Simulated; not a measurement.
# InGa2N: from a guess to a relaxed structure

The task: take a trial cell of InGa2N to zero force and stress.

Computed with an electronic-structure code (DFT PBE, scalar-relativistic, plane waves, PAW, unless a step's input says otherwise).

### 1 The system as given

It takes space group P6/mmm (No. 191, hexagonal). The conventional cell has a = 3.831 Å, b = 3.831 Å, c = 6.948 Å, α = 90.00°, β = 90.00°, γ = 120.00°. In (site symmetry 6/mmm) has 6 Ga at 2.21 Å as nearest neighbours. Ga (site symmetry -6m2) is surrounded by 3 Ga at 2.21 Å and 3 In at 2.21 Å. N (site symmetry 6/mmm) is surrounded by 2 In at 3.47 Å.

As a file:

```cif
data_structure
_symmetry_space_group_name_H-M 'P6/mmm'
_symmetry_Int_Tables_number 191
_cell_length_a 3.8308
_cell_length_b 3.8308
_cell_length_c 6.9484
_cell_angle_alpha 90.000
_cell_angle_beta 90.000
_cell_angle_gamma 120.000
_cell_volume 88.31
loop_
_atom_site_label
_atom_site_type_symbol
_atom_site_symmetry_multiplicity
_atom_site_Wyckoff_symbol
_atom_site_fract_x
_atom_site_fract_y
_atom_site_fract_z
_atom_site_occupancy
In1 In 1 b 0.00000 0.00000 0.50000 1
Ga1 Ga 2 d 0.33333 0.66667 0.50000 1
N1 N 1 a 0.00000 0.00000 0.00000 1
```

A structure generator made this guess: random cell by space group and Wyckoff sites (P6/mmm, No. 191). Its size is a rough estimate.

### 2 Probe: one point on a coarse mesh

Input file input.yaml:

```yaml
crystal:
  lattice:
    - [3.83083802, 0.0, 0.0]
    - [-1.91541901, 3.31760304, 0.0]
    - [0.0, 0.0, 6.94837443]
  atoms:
    - { symbol: In, position: [0.0, 0.0, 0.5] }
    - { symbol: Ga, position: [0.33333333, 0.66666667, 0.5] }
    - { symbol: Ga, position: [0.66666667, 0.33333333, 0.5] }
    - { symbol: "N", position: [0.0, 0.0, 0.0] }
basis:
  ecutwfc: 420
kpoints:
  mp_grid: { grid: [6, 6, 4] }
hamiltonian:
  xc: pbe
scf:
  occupations: { method: gaussian, width: 0.1 }
  lower_state_search: "off"
output:
  forces: true
  stress: true
  eigenvalues: true
```

Launch:

```
$ dft run input.yaml --threads 1 --pin off --max-ram 2560MiB --backend cpu --events-out ev --progress --plain --runs-dir out
```

The program printed, cut to the lines that bear on the results:

```text
[...]
SCF converged after 9 iterations
Free energy (F): -13530.743236 eV
[...]
E sigma→0 (E₀):  -13530.716075 eV
Entropy (-TS):   -0.054322 eV (-13.580 meV/atom)
Fermi energy:    6.286912 eV
[...]
--- Forces (eV/Å), atoms counted from 1 ---
  atom   1  In     0.00000000     0.00000000     0.00000000
  atom   2  Ga     0.00000000     0.00000000     0.00000000
  atom   3  Ga     0.00000000    -0.00000000     0.00000000
  atom   4  N      0.00000000     0.00000000     0.00000000
[...]
--- Stress (GPa, compression-positive) ---
       84.195941       0.000000       0.000000
        0.000000      84.195941       0.000000
        0.000000       0.000000      -8.626474
  P = ⅓ Tr σ = 53.2551 GPa (532.551 kbar)
--- Band table (eV; the first three rows and the last of 21) ---
  k-point 0: bands = ["-12.9368", "-11.8008", "-11.8008", "-11.4175", "-11.4175", "-11.3402", "-11.3402", "-11.2648", "-11.2648", "-11.1650", "-11.1650", "-10.5216", "-10.0689", "-10.0322", "-10.0322", "-7.3431", "-5.2761", "1.1590", "6.2037", "6.2037", "6.2376", "6.2376", "6.2403", [...]
[...]
```

It took 1.8 s on 1 thread of Intel Xeon 6975P-C (Granite Rapids), shared host; peak memory 0.42 GiB.

From the probe: pressure 53.3 GPa, largest force 0.00 eV/Å, gap on this mesh none (metal). A cheap, loose relaxation comes first.

### 3 Spin check on a coarse mesh

input.yaml, as its differences from that of step 2:

```diff
@@ -9,3 +9,3 @@
     - { symbol: Ga, position: [0.66666667, 0.33333333, 0.5] }
-    - { symbol: "N", position: [0.0, 0.0, 0.0] }
+    - { symbol: "N", position: [0.0, 0.0, 0.0], spin: 1.0 }
 basis:
@@ -23 +23,4 @@
   eigenvalues: true
+  populations: true
+magnetization:
+  spin_polarized: true
```

Launch:

```
$ dft run input.yaml --threads 1 --pin off --max-ram 2560MiB --backend cpu --events-out ev --progress --plain --runs-dir out
```

The program printed, cut to the lines that bear on the results:

```text
[...]
SCF converged after 15 iterations
Magnetization: 2.6015 μB (23.3008 up, 20.6992 down)
Absolute magnetization: 2.7570 μB (∫|ρ↑−ρ↓|, with the PAW one-centre terms)
Spin contamination: 0.1803 ħ² per cell (⟨S²⟩ above its minimum at these occupations)
[...]
        0.000000      88.099632       0.000000
        0.000000       0.000000      -3.329479
  P = ⅓ Tr σ = 57.6233 GPa (576.233 kbar)
--- Band table (eV; the first three rows and the last of 42) ---
[... band rows left out ...]
[...]
--- Löwdin populations: 4 sites ---
  site symbol       q [e]    m [muB]
     0     In     12.3944    -0.0494
     1     Ga     13.0530    -0.0420
     2     Ga     13.0530    -0.0420
     3      N      5.1793     2.7317
  spilling = 0.007280 (of n_electrons = 44.000000)
```

Wall time 5.2 s (1 thread of Intel Xeon 6975P-C (Granite Rapids), shared host); peak memory 0.45 GiB.

Per atom:

```
atom  moment in the atom's sphere (μB)  Löwdin electrons
 In1                              0.00             12.39
 Ga2                              0.00             13.05
 Ga3                              0.00             13.05
  N4                              2.58              5.18
```

The Löwdin counts miss 0.32 of the 44 electrons, which the atomic orbitals do not span, so they are no charges.

The same cell is solved with trial moments on N. The largest site moment that stays is 2.58 μB and the cell's total 2.60 μB. The workflow keeps spin only above 0.25 μB on a site, so spin is kept from here on.

[end of part 1 of 3]
